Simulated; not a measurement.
# Cl on a two-dimensional sheet of ZrSe₂ of the 1T type: a probe moved over the surface at fixed height, part 2 of 2

How does the energy of Cl on a two-dimensional sheet of ZrSe₂ of the 1T type (3 atoms of substrate and one adsorbate in a 1 × 1 cell) change over two coordinates at once? A grid of runs gives the map.

DFT PBE+D3(BJ), scalar-relativistic, plane waves, PAW.

### Step 10. The run at (2/6, 1/6) of the map's two axes

File input.yaml:

```yaml
crystal:
  lattice:
    - [3.7546337894, 0.0, 0.0]
    - [-1.8773168947, 3.2516082435, 0.0]
    - [0.0, 0.0, 20.1876059009]
  atoms:
    - { symbol: Zr, position: [0.0, 0.0, 0.2770909526] }
    - { symbol: Se, position: [0.3333333333, 0.6666666667, 0.3560405298] }
    - { symbol: Se, position: [0.6666666667, 0.3333333333, 0.1981413754] }
    - { symbol: Cl, position: [0.6666666667, 0.8333333333, 0.5046465614], spin: 1.0 }
basis:
  ecutwfc: 420
kpoints:
  mp_grid: { grid: [9, 9, 1] }
hamiltonian:
  xc: pbe
  pseudopotentials: { kind: paw, paw: { folder: soft_1 } }
  dispersion: d3bj
scf:
  occupations: { method: gaussian, width: 0.05 }
output:
  forces: true
  eigenvalues: true
  populations: true
magnetization:
  spin_polarized: true
efield:
  axis: 3
  dipole_correction: true
  ramp_width: 0.04
```

Launch:

```console
$ dft run input.yaml --threads 1 --pin off --max-ram 3072MiB --backend cpu --events-out ev --progress --plain --runs-dir out
```

The program printed, shortened:

```text
Warning: RAYON_NUM_THREADS=1 ignored (pool sized by the plan → 1); use --threads N
[...]
Pseudopotentials: kind: paw
Pseudopotential: Zr, paw, valence charge 12, recommended cutoff 420 eV (normal), <dir>
Pseudopotential: Se, paw, valence charge 16, recommended cutoff 420 eV (normal), <dir>
Pseudopotential: Cl, paw, valence charge 7, recommended cutoff 420 eV (normal), <dir>
Functional definition: PBE
[...]
Crystal: 4 atoms, lattice volume = 246.462 Å³
Basis set: ecut = 420 eV, 4855 PW (Γ), exchange–correlation on 54×54×270 points (8 copies of the dense FFT grid, shifted against one another)
Bands: 32, of which v1, the nominal top of the filled ones, is band 26 counted from 1 (25 counted from 0)
Symmetry: 2 space group operations
k-points: 25 of 81 (time reversal used)
[...]
Starting moments: Σ|m| = 1 μB on 1 of 4 sites
[...]
Free energy (F): -16205.574713 eV
[...]
E sigma→0 (E₀):  -16205.572492 eV
Entropy (-TS):   -0.004441 eV (-1.110 meV/atom)
Fermi energy:    -1.487515 eV
Dipole field:    D = -0.117401 V/Å  (p = -0.159904 e·Å, saw-weighted, corrected)
Work function:   Φ+ = 8.1398 eV   Φ− = 5.7697 eV
Levels:          The Fermi level and band energies are counted from a zero that moves with the ramp; work functions are not
[...]
--- Forces (eV/Å), atoms counted from 1 ---
  atom   1  Zr     0.00666142     0.00384597     0.18321911
  atom   2  Se    -0.00158108    -0.00091284     0.00206549
  atom   3  Se    -0.01254207    -0.00724117    -0.05953142
  atom   4  Cl     0.00746265     0.00430856    -0.12574523
[...]
--- Band table (eV; the first three rows and the last of 50) ---
[...]
--- Löwdin populations: 4 sites ---
  site symbol       q [e]    m [muB]
     0     Zr     11.3040    -0.0123
     1     Se     16.1573     0.0704
     2     Se     16.2805     0.0624
     3     Cl      7.1122     0.8296
  spilling = 0.002865 (of n_electrons = 51.000000)
```

It took 64 s on 1 thread of Arm Neoverse V1, shared host; peak memory 0.62 GiB.

This gives work function 8.14 eV (top face), 5.77 eV (bottom face); dipole along +c -0.160 e·Å per cell.

### Step 11. Point (1/6, 4/6) of the map's two axes

Changes to input.yaml since step 10:

```diff
@@ -9,3 +9,3 @@
     - { symbol: Se, position: [0.6666666667, 0.3333333333, 0.1981413754] }
-    - { symbol: Cl, position: [0.6666666667, 0.8333333333, 0.5046465614], spin: 1.0 }
+    - { symbol: Cl, position: [0.5, 1.3333333333, 0.5046465614], spin: 1.0 }
 basis:
```

Launch:

```console
$ dft run input.yaml --threads 1 --pin off --max-ram 3072MiB --backend cpu --events-out ev --progress --plain --runs-dir out
```

The program printed, shortened:

```text
[...]
SCF converged after 12 iterations
Magnetization: 0.9326 μB (25.9663 up, 25.0337 down)
Absolute magnetization: 0.9540 μB (∫|ρ↑−ρ↓|, with the PAW one-centre terms)
Spin contamination: 0.0083 ħ² per cell (⟨S²⟩ above its minimum at these occupations)
Per-site moments (μB) at R_I (Å): [(-0.003858551525776163, 1.1098702858019136), (0.03866355492653587, 1.1098702858019136), (0.02878364289676245, 1.1098702858019136), (0.8174891777254173, 1.4134453674067178)]
Free energy (F): -16205.595325 eV
[...]
E sigma→0 (E₀):  -16205.592888 eV
Entropy (-TS):   -0.004874 eV (-1.218 meV/atom)
Fermi energy:    -1.555879 eV
Dipole field:    D = -0.117899 V/Å  (p = -0.160583 e·Å, saw-weighted, corrected)
Work function:   Φ+ = 8.2257 eV   Φ− = 5.8455 eV
Levels:          The Fermi level and band energies are counted from a zero that moves with the ramp; work functions are not
[...]
--- Forces (eV/Å), atoms counted from 1 ---
  atom   1  Zr    -0.02280615     0.00115836     0.21559038
  atom   2  Se    -0.00231752     0.00127131     0.02997422
  atom   3  Se     0.00431928     0.00056625    -0.10706036
  atom   4  Cl     0.02080259    -0.00299467    -0.13850865
[...]
--- Band table (eV; the first three rows and the last of 82) ---
[...]
--- Löwdin populations: 4 sites ---
  site symbol       q [e]    m [muB]
     0     Zr     11.2958    -0.0099
     1     Se     16.1657     0.0503
     2     Se     16.2832     0.0449
     3     Cl      7.1100     0.8481
  spilling = 0.002850 (of n_electrons = 51.000000)
```

Wall time 90 s (1 thread of Arm Neoverse V1, shared host); peak memory 0.75 GiB.

This gives work function 8.23 eV (top face), 5.85 eV (bottom face); dipole along +c -0.161 e·Å per cell.

### Step 12. Energy over the grid

10 points were computed, 26 more follow by symmetry. Energies in meV, from the lowest computed point:

```
position of Cl4 along the second surface vector, from above Se2 ↓, position of Cl4 along the first surface vector, from above Se2 →   0/6   1/6   2/6   3/6   4/6   5/6
                                                                                                                                5/6  28.5  19.3   7.4   7.4  19.3  28.5
                                                                                                                                4/6  21.1   7.4   0.0   7.4  21.1  28.0
                                                                                                                                3/6  15.0   7.4   7.4  15.0  21.6  21.6
                                                                                                                                2/6  21.1  19.3  21.1  21.6  20.4  21.6
                                                                                                                                1/6  28.5  28.5  28.0  21.6  21.6  28.0
                                                                                                                                0/6  28.2  28.5  21.1  15.0  21.1  28.5
```

The magnetic moment (μB per cell) at each point:

```tsv
position of Cl4 along the second surface vector, from above Se2 ↓, position of Cl4 along the first surface vector, from above Se2 →	0/6	1/6	2/6	3/6	4/6	5/6
5/6	0.951	0.950	0.933	0.933	0.950	0.951
4/6	0.948	0.933	0.917	0.933	0.948	0.950
3/6	0.935	0.933	0.933	0.935	0.935	0.935
2/6	0.948	0.950	0.948	0.935	0.920	0.935
1/6	0.951	0.951	0.950	0.935	0.935	0.950
0/6	0.951	0.951	0.948	0.935	0.948	0.951
```

The work function of the top face (eV) at each point:

```tsv
position of Cl4 along the second surface vector, from above Se2 ↓, position of Cl4 along the first surface vector, from above Se2 →	0/6	1/6	2/6	3/6	4/6	5/6
5/6	8.02	8.14	8.23	8.23	8.14	8.02
4/6	8.17	8.23	8.25	8.23	8.17	8.14
3/6	8.23	8.23	8.23	8.23	8.24	8.24
2/6	8.17	8.14	8.17	8.24	8.26	8.24
1/6	8.02	8.02	8.14	8.24	8.24	8.14
0/6	7.93	8.02	8.17	8.23	8.17	8.02
```

Energy (meV) at eleven even steps along the easiest path on the interpolated surface, from (2/6, 4/6) of the map's two axes: 0.0, 6.8, 17.5, 20.6, 20.5, 20.3, 18.1, 13.7, 8.0, 2.8, 0.0.

### Step 13. Summary of results

This closing draws on all 2 parts.

```
                                                                                     quantity                                                                                                              value
                                                                                 lowest point                                    a threefold hollow over a third-layer Se atom, (2/6, 4/6) of the map's two axes
                                                                       highest computed point                                                        (0/6, 1/6) of the map's two axes, 28.5 meV above the lowest
                                                                magnetic moment (μB per cell)  0.917 at (2/6, 4/6) of the map's two axes to 0.951 at (0/6, 0/6) of the map's two axes; 0.917 at the lowest point
                                                           work function of the top face (eV)     7.93 at (0/6, 0/6) of the map's two axes to 8.26 at (4/6, 2/6) of the map's two axes; 8.25 at the lowest point
                                                                          time for all points                                                                                    11 min on 1 thread, shared host
step 7, run with occupations.width 0.025, n_extra_bands 32, ecutwfc left out (against step 6)                                                                                                      +0.1 meV/atom
```

**Reading.** The lowest computed point is at a threefold hollow over a third-layer Se atom, (2/6, 4/6) of the map's two axes. The highest computed point, (0/6, 1/6) of the map's two axes [nearest 1 Se at 3.06 Å], lies 28.5 meV above the lowest. On the interpolated surface the easiest way out of the lowest well to its copy in the next cell or period passes a barrier of about 21 meV. The host is rigid and the atom is kept to this plane, so wells and barriers of the map are not those of diffusion.
